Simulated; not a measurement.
**Filling a jellium sphere with rs = 3.65 bohr: electrons 10 to 14**

Aim: add electrons one at a time to a jellium sphere with rs = 3.65 bohr, try the lowest free levels for each, keep the configuration of least energy, and see where shells close. The background charge grows with the count, so each cluster is neutral; its cation and anion are computed too.

Program: a radial solver, version 2. Model: non-relativistic spin-polarised Kohn-Sham, LDA (Slater exchange, Perdew-Wang correlation), spherically averaged shells. All values are calculated.

## 1. The model

```
well                     : a jellium sphere with rs = 3.65 bohr
functional               : LDA (Slater exchange, Perdew-Wang correlation)
levels                   : named by radial order: 1s, 1p, 1d, 2s, 1f and so on
units                    : hartree and bohr; summary energies in eV
configuration carried in : 1s2 1p6 1d(up 1, down 0) (N = 9, energy -0.570274)
```

The runs follow, count by count.

## 2. N = 10

Trying: add 1d up. Settings of this run:

```ini
kind = jellium
xc = PW
rs = 3.65  # bohr
electrons = 10
background = 10  # e
configuration = 1s2 1p6 1d(up 2, down 0)
```

Command:

```
python run_model.py task.json out
```

task.json names the series; the program runs every candidate in turn, and a move starts from the lowest state found so far. In the records, mag is the spin moment and err the last SCF error.

From the run's result record (rounded, not every field):

```text
{
  "status": "converged",
  "energy_total [hartree]": -0.622151321,
  "energy_kinetic [hartree]": 0.7463129,
  "energy_external [hartree]": -14.84711,
  "energy_hartree [hartree]": 7.248458,
  "energy_xc [hartree]": -1.399817,
  "energy_background [hartree]": 7.630009,
  "orbitals [level, occupation, hartree, mean radius in bohr]": [
    ["1s up", 1, -0.196679, 5.15337],
    ["1p up", 3, -0.147912, 6.24366],
    ["1d up", 2, -0.089368, 7.23553],
    ["1s down", 1, -0.189347, 5.04069],
    ["1p down", 3, -0.138437, 6.2151]
  ],
  "r2_mean [bohr^2]": 42.65347,
  "mag [bohr magneton]": 2,
  "err": 5e-11,
  "spill_out [electrons]": 1.948225
}
```

Trying: add 1d down. Changed: configuration = 1s2 1p6 1d(up 1, down 1).

Result:

```text
{
  "status": "converged",
  "energy_total [hartree]": -0.61722643,
  "energy_kinetic [hartree]": 0.7446113,
  "energy_external [hartree]": -14.84175,
  "energy_hartree [hartree]": 7.243483,
  "energy_xc [hartree]": -1.393585,
  "energy_background [hartree]": 7.630009,
  "orbitals [level, occupation, hartree, mean radius in bohr]": [
    ["1s up", 1, -0.193707, 5.09834],
    ["1p up", 3, -0.143903, 6.22895],
    ["1d up", 1, -0.085132, 7.25931],
    ["1s down", 1, -0.193707, 5.09834],
    ["1p down", 3, -0.143903, 6.22895],
    ["1d down", 1, -0.085132, 7.25931]
  ],
  "r2_mean [bohr^2]": 42.74083,
  "mag [bohr magneton]": 0,
  "err": 2.8e-12,
  "spill_out [electrons]": 1.956879
}
```

Trying: add 2s up. Changed: configuration = 1s2 1p6 1d(up 1, down 0) 2s(up 1, down 0).

Result:

```text
{
  "status": "converged",
  "energy_total [hartree]": -0.603058136,
  "energy_kinetic [hartree]": 0.728819,
  "energy_external [hartree]": -14.77689,
  "energy_hartree [hartree]": 7.191124,
  "energy_xc [hartree]": -1.376122,
  "energy_background [hartree]": 7.630009,
  "orbitals [level, occupation, hartree, mean radius in bohr]": [
    ["1s up", 1, -0.201111, 5.1723],
    ["1p up", 3, -0.152704, 6.269],
    ["1d up", 1, -0.0946306, 7.26256],
    ["2s up", 1, -0.0753869, 7.05257],
    ["1s down", 1, -0.191207, 5.2847],
    ["1p down", 3, -0.144826, 6.28294]
  ],
  "r2_mean [bohr^2]": 43.95207,
  "mag [bohr magneton]": 2,
  "err": 1e-10,
  "spill_out [electrons]": 2.153712
}
```

Trying: move 1d up to 1d down: the same state as a run above.

The cation, at the same background. Changed: electrons = 9, configuration = 1s2 1p6 1d(up 1, down 0).

Result:

```text
{
  "status": "converged",
  "energy_total [hartree]": -0.481073624,
  "energy_kinetic [hartree]": 0.6844448,
  "energy_external [hartree]": -13.68606,
  "energy_hartree [hartree]": 6.165409,
  "energy_xc [hartree]": -1.274876,
  "energy_background [hartree]": 7.630009,
  "orbitals [level, occupation, hartree, mean radius in bohr]": [
    ["1s up", 1, -0.307632, 5.03157],
    ["1p up", 3, -0.256465, 6.04567],
    ["1d up", 1, -0.193916, 6.91206],
    ["1s down", 1, -0.303456, 4.97449],
    ["1p down", 3, -0.251122, 6.0293]
  ],
  "r2_mean [bohr^2]": 38.46283,
  "mag [bohr magneton]": 1,
  "err": 1.8e-10,
  "spill_out [electrons]": 1.31282
}
```

The anion, at the same background (1s2 1p6 1d(up 3, down 0)): an occupied level came out unbound, so its energy isn't used.

| candidate | configuration | above the lowest (eV) |
| --- | --- | --- |
| add 1d up | 1s2 1p6 1d(up 2, down 0) | lowest |
| add 1d down | 1s2 1p6 1d(up 1, down 1) | 0.134 |
| add 2s up | 1s2 1p6 1d(up 1, down 0) 2s(up 1, down 0) | 0.520 |
| move 1d up to 1d down | 1s2 1p6 1d(up 1, down 1) | 0.134 |

Kept: 1s2 1p6 1d(up 2, down 0).

From the same record, its empty bound levels (hartree) and its density (bohr, e/bohr³):

```text
empty: [["2s up", -0.069904], ["1f up", -0.027539], ["2p up", -0.022454], ["1d down", -0.079467], ["2s down", -0.06463], ["1f down", -0.018926], ["2p down", -0.018482]]
r: [0.2612, 0.9177, 1.574, 2.231, 2.887, 3.543, 4.2, 4.856, 5.513, 6.169, 6.826, 7.482, 8.139, 8.795, 9.451, 10.11, 10.76, 11.42, 12.08, 12.73]
n: [0.002987, 0.003235, 0.003719, 0.00435, 0.005003, 0.005534, 0.005796, 0.005678, 0.00514, 0.004254, 0.00319, 0.002165, 0.00134, 0.0007768, 0.0004299, 0.0002296, 0.000121, 6.209e-05, 3.153e-05, 1.606e-05]
```

## 3. N = 11

Trying: add 1d up. Settings of this run:

```ini
kind = jellium
xc = PW
rs = 3.65  # bohr
electrons = 11
background = 11  # e
configuration = 1s2 1p6 1d(up 3, down 0)
```

From the run's result record (rounded, not every field):

```text
{
  "status": "converged",
  "energy_total [hartree]": -0.683544999,
  "energy_kinetic [hartree]": 0.835479,
  "energy_external [hartree]": -17.42912,
  "energy_hartree [hartree]": 8.518908,
  "energy_xc [hartree]": -1.552419,
  "energy_background [hartree]": 8.94361,
  "orbitals [level, occupation, hartree, mean radius in bohr]": [
    ["1s up", 1, -0.201399, 5.27036],
    ["1p up", 3, -0.15477, 6.35173],
    ["1d up", 3, -0.0981382, 7.29763],
    ["1s down", 1, -0.190911, 5.10665],
    ["1p down", 3, -0.141332, 6.31518]
  ],
  "r2_mean [bohr^2]": 45.05001,
  "mag [bohr magneton]": 3,
  "err": 8e-11,
  "spill_out [electrons]": 2.075434
}
```

Trying: add 1d down. Changed: configuration = 1s2 1p6 1d(up 2, down 1).

Result:

```text
{
  "status": "converged",
  "energy_total [hartree]": -0.674299736,
  "energy_kinetic [hartree]": 0.8325729,
  "energy_external [hartree]": -17.41969,
  "energy_hartree [hartree]": 8.510158,
  "energy_xc [hartree]": -1.540953,
  "energy_background [hartree]": 8.94361,
  "orbitals [level, occupation, hartree, mean radius in bohr]": [
    ["1s up", 1, -0.199039, 5.21753],
    ["1p up", 3, -0.151475, 6.33773],
    ["1d up", 2, -0.0946263, 7.31581],
    ["1s down", 1, -0.195558, 5.16458],
    ["1p down", 3, -0.147042, 6.32681],
    ["1d down", 1, -0.0900386, 7.34192]
  ],
  "r2_mean [bohr^2]": 45.18127,
  "mag [bohr magneton]": 1,
  "err": 1.6e-10,
  "spill_out [electrons]": 2.09071
}
```

Trying: add 2s up. Changed: configuration = 1s2 1p6 1d(up 2, down 0) 2s(up 1, down 0).

Result:

```text
{
  "status": "converged",
  "energy_total [hartree]": -0.66300002,
  "energy_kinetic [hartree]": 0.8210551,
  "energy_external [hartree]": -17.36419,
  "energy_hartree [hartree]": 8.465021,
  "energy_xc [hartree]": -1.528494,
  "energy_background [hartree]": 8.94361,
  "orbitals [level, occupation, hartree, mean radius in bohr]": [
    ["1s up", 1, -0.205046, 5.29799],
    ["1p up", 3, -0.158907, 6.37962],
    ["1d up", 2, -0.102762, 7.31963],
    ["2s up", 1, -0.0818576, 6.90674],
    ["1s down", 1, -0.191498, 5.3823],
    ["1p down", 3, -0.146784, 6.39455]
  ],
  "r2_mean [bohr^2]": 46.07091,
  "mag [bohr magneton]": 3,
  "err": 4.2e-11,
  "spill_out [electrons]": 2.271982
}
```

Trying: move 1d up to 1d down: the same state as a run above.

The cation, at the same background. Changed: electrons = 10, configuration = 1s2 1p6 1d(up 2, down 0).

Result:

```text
{
  "status": "converged",
  "energy_total [hartree]": -0.534174383,
  "energy_kinetic [hartree]": 0.7787835,
  "energy_external [hartree]": -16.18171,
  "energy_hartree [hartree]": 7.348511,
  "energy_xc [hartree]": -1.423366,
  "energy_background [hartree]": 8.94361,
  "orbitals [level, occupation, hartree, mean radius in bohr]": [
    ["1s up", 1, -0.31036, 5.15922],
    ["1p up", 3, -0.2617, 6.17134],
    ["1d up", 2, -0.201639, 7.01243],
    ["1s down", 1, -0.302523, 5.04949],
    ["1p down", 3, -0.25175, 6.14323]
  ],
  "r2_mean [bohr^2]": 41.16364,
  "mag [bohr magneton]": 2,
  "err": 1.5e-11,
  "spill_out [electrons]": 1.452907
}
```

The anion, at the same background. Changed: electrons = 12, configuration = 1s2 1p6 1d(up 4, down 0).

Result:

```text
{
  "status": "converged",
  "energy_total [hartree]": -0.732921596,
  "energy_kinetic [hartree]": 0.8728156,
  "energy_external [hartree]": -18.57615,
  "energy_hartree [hartree]": 9.696207,
  "energy_xc [hartree]": -1.669404,
  "energy_background [hartree]": 8.94361,
  "orbitals [level, occupation, hartree, mean radius in bohr]": [
    ["1s up", 1, -0.100715, 5.35532],
    ["1p up", 3, -0.055573, 6.52903],
    ["1d up", 4, -0.0021554, 7.67149],
    ["1s down", 1, -0.0884072, 5.13853],
    ["1p down", 3, -0.0395685, 6.48932]
  ],
  "r2_mean [bohr^2]": 49.77763,
  "mag [bohr magneton]": 4,
  "err": 3.8e-10,
  "spill_out [electrons]": 2.850028
}
```

| candidate | configuration | above the lowest (eV) |
| --- | --- | --- |
| add 1d up | 1s2 1p6 1d(up 3, down 0) | lowest |
| add 1d down | 1s2 1p6 1d(up 2, down 1) | 0.252 |
| add 2s up | 1s2 1p6 1d(up 2, down 0) 2s(up 1, down 0) | 0.559 |
| move 1d up to 1d down | 1s2 1p6 1d(up 2, down 1) | 0.252 |

The series goes on from 1s2 1p6 1d(up 3, down 0).

## 4. Electron number 12

Trying: add 1d up. Settings of this run:

```ini
kind = jellium
xc = PW
rs = 3.65  # bohr
electrons = 12
background = 12  # e
configuration = 1s2 1p6 1d(up 4, down 0)
```

From the run's result record (rounded, not every field):

```text
{
  "status": "converged",
  "energy_total [hartree]": -0.753161895,
  "energy_kinetic [hartree]": 0.9205441,
  "energy_external [hartree]": -20.18356,
  "energy_hartree [hartree]": 9.879229,
  "energy_xc [hartree]": -1.708737,
  "energy_background [hartree]": 10.33936,
  "orbitals [level, occupation, hartree, mean radius in bohr]": [
    ["1s up", 1, -0.20487, 5.38253],
    ["1p up", 3, -0.160167, 6.46096],
    ["1d up", 4, -0.105396, 7.37379],
    ["1s down", 1, -0.191566, 5.16851],
    ["1p down", 3, -0.143202, 6.41792]
  ],
  "r2_mean [bohr^2]": 47.29291,
  "mag [bohr magneton]": 4,
  "err": 4.3e-10,
  "spill_out [electrons]": 2.184232
}
```

Trying: add 1d down. Changed: configuration = 1s2 1p6 1d(up 3, down 1).

Result:

```text
{
  "status": "converged",
  "energy_total [hartree]": -0.740084093,
  "energy_kinetic [hartree]": 0.9167607,
  "energy_external [hartree]": -20.1709,
  "energy_hartree [hartree]": 9.86746,
  "energy_xc [hartree]": -1.692764,
  "energy_background [hartree]": 10.33936,
  "orbitals [level, occupation, hartree, mean radius in bohr]": [
    ["1s up", 1, -0.202975, 5.33107],
    ["1p up", 3, -0.157414, 6.44707],
    ["1d up", 3, -0.102428, 7.38764],
    ["1s down", 1, -0.196354, 5.22755],
    ["1p down", 3, -0.149025, 6.42801],
    ["1d down", 1, -0.0937798, 7.43624]
  ],
  "r2_mean [bohr^2]": 47.44695,
  "mag [bohr magneton]": 2,
  "err": 3.5e-10,
  "spill_out [electrons]": 2.204579
}
```

Trying: add 2s up. Changed: configuration = 1s2 1p6 1d(up 3, down 0) 2s(up 1, down 0).

Result:

```text
{
  "status": "converged",
  "energy_total [hartree]": -0.731720954,
  "energy_kinetic [hartree]": 0.9087382,
  "energy_external [hartree]": -20.12331,
  "energy_hartree [hartree]": 9.828011,
  "energy_xc [hartree]": -1.684521,
  "energy_background [hartree]": 10.33936,
  "orbitals [level, occupation, hartree, mean radius in bohr]": [
    ["1s up", 1, -0.20792, 5.41738],
    ["1p up", 3, -0.163797, 6.49094],
    ["1d up", 3, -0.109521, 7.39292],
    ["2s up", 1, -0.0875542, 6.80861],
    ["1s down", 1, -0.191122, 5.47514],
    ["1p down", 3, -0.14791, 6.50763]
  ],
  "r2_mean [bohr^2]": 48.11644,
  "mag [bohr magneton]": 4,
  "err": 1e-10,
  "spill_out [electrons]": 2.370216
}
```

Trying: move 1d up to 1d down: the same state as a run above.

The cation, at the same background. Changed: electrons = 11, configuration = 1s2 1p6 1d(up 3, down 0).

Result:

```text
{
  "status": "converged",
  "energy_total [hartree]": -0.597105993,
  "energy_kinetic [hartree]": 0.8683894,
  "energy_external [hartree]": -18.85267,
  "energy_hartree [hartree]": 8.624217,
  "energy_xc [hartree]": -1.576401,
  "energy_background [hartree]": 10.33936,
  "orbitals [level, occupation, hartree, mean radius in bohr]": [
    ["1s up", 1, -0.311875, 5.28014],
    ["1p up", 3, -0.265426, 6.29411],
    ["1d up", 3, -0.207667, 7.11655],
    ["1s down", 1, -0.300817, 5.11955],
    ["1p down", 3, -0.251449, 6.25663]
  ],
  "r2_mean [bohr^2]": 43.65047,
  "mag [bohr magneton]": 3,
  "err": 3.3e-11,
  "spill_out [electrons]": 1.572629
}
```

The anion, at the same background. Changed: electrons = 13, configuration = 1s2 1p6 1d(up 5, down 0).

Result:

```text
{
  "status": "converged",
  "energy_total [hartree]": -0.810113178,
  "energy_kinetic [hartree]": 0.9554136,
  "energy_external [hartree]": -21.41867,
  "energy_hartree [hartree]": 11.14351,
  "energy_xc [hartree]": -1.829737,
  "energy_background [hartree]": 10.33936,
  "orbitals [level, occupation, hartree, mean radius in bohr]": [
    ["1s up", 1, -0.105236, 5.46195],
    ["1p up", 3, -0.0618333, 6.62419],
    ["1d up", 5, -0.0098469, 7.69518],
    ["1s down", 1, -0.0903711, 5.19524],
    ["1p down", 3, -0.0426319, 6.58179]
  ],
  "r2_mean [bohr^2]": 51.62708,
  "mag [bohr magneton]": 5,
  "err": 9.1e-10,
  "spill_out [electrons]": 2.938647
}
```

| candidate | configuration | above the lowest (eV) |
| --- | --- | --- |
| add 1d up | 1s2 1p6 1d(up 4, down 0) | lowest |
| add 1d down | 1s2 1p6 1d(up 3, down 1) | 0.356 |
| add 2s up | 1s2 1p6 1d(up 3, down 0) 2s(up 1, down 0) | 0.583 |
| move 1d up to 1d down | 1s2 1p6 1d(up 3, down 1) | 0.356 |

The series goes on from 1s2 1p6 1d(up 4, down 0).

From the same record, its empty bound levels (hartree) and its density (bohr, e/bohr³):

```text
empty: [["2s up", -0.083819], ["1f up", -0.04539], ["2p up", -0.032273], ["1d down", -0.087834], ["2s down", -0.074764], ["1f down", -0.029707], ["2p down", -0.024777]]
r: [0.2751, 0.9663, 1.658, 2.349, 3.04, 3.731, 4.422, 5.114, 5.805, 6.496, 7.187, 7.879, 8.57, 9.261, 9.952, 10.64, 11.33, 12.03, 12.72, 13.41]
n: [0.002792, 0.003014, 0.003455, 0.004054, 0.004716, 0.005317, 0.005709, 0.005749, 0.005347, 0.004526, 0.003442, 0.002337, 0.001429, 0.0008066, 0.000431, 0.0002223, 0.0001113, 5.407e-05, 2.616e-05, 1.255e-05]
```

## 5. 13 electrons

Trying: add 1d up. Settings of this run:

```ini
kind = jellium
xc = PW
rs = 3.65  # bohr
electrons = 13
background = 13  # e
configuration = 1s2 1p6 1d(up 5, down 0)
```

From the run's result record (rounded, not every field):

```text
{
  "status": "converged",
  "energy_total [hartree]": -0.829892929,
  "energy_kinetic [hartree]": 1.001496,
  "energy_external [hartree]": -23.10395,
  "energy_hartree [hartree]": 11.32552,
  "energy_xc [hartree]": -1.867878,
  "energy_background [hartree]": 11.81492,
  "orbitals [level, occupation, hartree, mean radius in bohr]": [
    ["1s up", 1, -0.207456, 5.4898],
    ["1p up", 3, -0.164489, 6.57014],
    ["1d up", 5, -0.111499, 7.4588],
    ["1s down", 1, -0.191656, 5.2251],
    ["1p down", 3, -0.14438, 6.52129]
  ],
  "r2_mean [bohr^2]": 49.43185,
  "mag [bohr magneton]": 5,
  "err": 1.1e-09,
  "spill_out [electrons]": 2.280549
}
```

Trying: add 1d down. Changed: configuration = 1s2 1p6 1d(up 4, down 1).

Result:

```text
{
  "status": "converged",
  "energy_total [hartree]": -0.813395657,
  "energy_kinetic [hartree]": 0.9970579,
  "energy_external [hartree]": -23.08864,
  "energy_hartree [hartree]": 11.31124,
  "energy_xc [hartree]": -1.84797,
  "energy_background [hartree]": 11.81492,
  "orbitals [level, occupation, hartree, mean radius in bohr]": [
    ["1s up", 1, -0.205927, 5.43928],
    ["1p up", 3, -0.162163, 6.55617],
    ["1d up", 4, -0.108963, 7.46932],
    ["1s down", 1, -0.196489, 5.28567],
    ["1p down", 3, -0.150229, 6.53023],
    ["1d down", 1, -0.0966864, 7.53771]
  ],
  "r2_mean [bohr^2]": 49.59762,
  "mag [bohr magneton]": 3,
  "err": 7.5e-10,
  "spill_out [electrons]": 2.304812
}
```

Trying: add 2s up. Changed: configuration = 1s2 1p6 1d(up 4, down 0) 2s(up 1, down 0).

Result:

```text
{
  "status": "converged",
  "energy_total [hartree]": -0.807979999,
  "energy_kinetic [hartree]": 0.9919247,
  "energy_external [hartree]": -23.04788,
  "energy_hartree [hartree]": 11.27643,
  "energy_xc [hartree]": -1.843374,
  "energy_background [hartree]": 11.81492,
  "orbitals [level, occupation, hartree, mean radius in bohr]": [
    ["1s up", 1, -0.210043, 5.53071],
    ["1p up", 3, -0.167716, 6.60176],
    ["1d up", 4, -0.115225, 7.47603],
    ["2s up", 1, -0.0926524, 6.74275],
    ["1s down", 1, -0.190348, 5.56253],
    ["1p down", 3, -0.148483, 6.62046]
  ],
  "r2_mean [bohr^2]": 50.10941,
  "mag [bohr magneton]": 5,
  "err": 3.1e-10,
  "spill_out [electrons]": 2.455349
}
```

The cation, at the same background. Changed: electrons = 12, configuration = 1s2 1p6 1d(up 4, down 0).

Result:

```text
{
  "status": "converged",
  "energy_total [hartree]": -0.668354476,
  "energy_kinetic [hartree]": 0.9533659,
  "energy_external [hartree]": -21.69225,
  "energy_hartree [hartree]": 9.988506,
  "energy_xc [hartree]": -1.732892,
  "energy_background [hartree]": 11.81492,
  "orbitals [level, occupation, hartree, mean radius in bohr]": [
    ["1s up", 1, -0.312565, 5.39492],
    ["1p up", 3, -0.26808, 6.41418],
    ["1d up", 4, -0.212452, 7.223],
    ["1s down", 1, -0.298673, 5.1838],
    ["1p down", 3, -0.250556, 6.36865]
  ],
  "r2_mean [bohr^2]": 45.98807,
  "mag [bohr magneton]": 4,
  "err": 1.6e-10,
  "spill_out [electrons]": 1.678296
}
```

The anion, at the same background (1s2 1p6 1d(up 5, down 1)): an occupied level came out unbound, so its energy isn't used.

| candidate | configuration | above the lowest (eV) |
| --- | --- | --- |
| add 1d up | 1s2 1p6 1d(up 5, down 0) | lowest |
| add 1d down | 1s2 1p6 1d(up 4, down 1) | 0.449 |
| add 2s up | 1s2 1p6 1d(up 4, down 0) 2s(up 1, down 0) | 0.596 |

Kept: 1s2 1p6 1d(up 5, down 0).

(Continued in part 2 of 2.)
